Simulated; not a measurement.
# MoPt2: the cost of one run

Computed with an electronic-structure code (DFT PBEsol, scalar-relativistic, plane waves, PAW, unless a step's input says otherwise).

2 further runs of the same task are left out: 2 set aside as unsound or not needed.

**1. The structure to begin with**

It takes space group Immm (No. 71, orthorhombic). Conventional cell: a = 2.745 Å, b = 3.933 Å, c = 8.263 Å, α = 90.00°, β = 90.00°, γ = 90.00°. Mo (site symmetry mmm) has 2 Mo at 2.74 Å and 10 Pt at 2.75 to 2.78 Å as nearest neighbours. Around Pt (site symmetry mm2) lie 7 Pt at 2.70 to 2.79 Å and 5 Mo at 2.75 to 2.78 Å.

As a file:

```xyz
3
Lattice="-1.3724 1.9665 4.1315 1.3724 -1.9665 4.1315 1.3724 1.9665 -4.1315" Properties=species:S:1:pos:R:3 pbc="T T T"
Mo    0.0000    0.0000    0.0000
Pt    0.0000    0.0000    5.4814
Pt    0.0000    0.0000    2.7816
```

It is the result of an earlier relaxation at this level (volume 14.87 Å³/atom; gap on the mesh: none (metal)).

Reference energy of this cell: -29666.3083 eV (3 atoms, 18×18×18 mesh, zero smearing).

**2. Next cell: atoms packed at random at 1.25 times the crystal's volume**

3 Mo, 6 Pt were thrown into a skewed cell at random, at 1.25 times a reference volume of the solid, and pushed apart as soft spheres.

The cell holds 3 Mo, 6 Pt: a = 5.619 Å, b = 5.415 Å, c = 5.517 Å, α = 85.35°, β = 88.92°, γ = 88.58°.

**3. Relaxing on a coarse mesh**

A cheap relaxation: coarse mesh, no symmetry, loose thresholds.

The input, input.yaml:

```yaml
crystal:
  lattice:
    - [5.618413, 0.067208, 0.051069]
    - [0.067208, 5.410318, 0.221462]
    - [0.051069, 0.221462, 5.512411]
  atoms:
    - { symbol: Mo, position: [0.9817307028, 0.9708444328, 0.4076859191] }
    - { symbol: Mo, position: [0.3866525117, 0.2785780136, 0.0513304512] }
    - { symbol: Mo, position: [0.4836250839, 0.755923071, 0.2974304207] }
    - { symbol: Pt, position: [0.2581849274, 0.8325564477, 0.8329730957] }
    - { symbol: Pt, position: [0.9371026138, 0.5141669278, 0.173743489] }
    - { symbol: Pt, position: [0.8538584393, 0.0996813471, 0.9099169858] }
    - { symbol: Pt, position: [0.7088536595, 0.6629682039, 0.7604679575] }
    - { symbol: Pt, position: [0.1138992737, 0.4264644349, 0.6240298883] }
    - { symbol: Pt, position: [0.5598368638, 0.2486580626, 0.5419578973] }
  symmetry: { detect: false }
basis:
  ecutwfc: 420
kpoints:
  mp_grid: { grid: [3, 3, 3], shift: [0.0, 0.0, 0.0] }
hamiltonian:
  xc: pbesol
scf:
  occupations: { method: gaussian, width: 0.1 }
  lower_state_search: "off"
output:
  forces: true
  stress: true
  eigenvalues: true
relax:
  adjacent_minimum: "off"
  f_tol: 0.04
  max_steps: 70
  cell: { stress_tol: 0.3 }
```

Command:

```bash
> dft run input.yaml --threads 2 --pin off --max-ram 5120MiB --backend cpu --events-out ev --progress --plain --runs-dir out
```

Q: Estimate wall time and peak memory on 2 threads of Intel Xeon 6975P-C (Granite Rapids), shared host.

About 80 s, with a peak of 0.67 GiB.
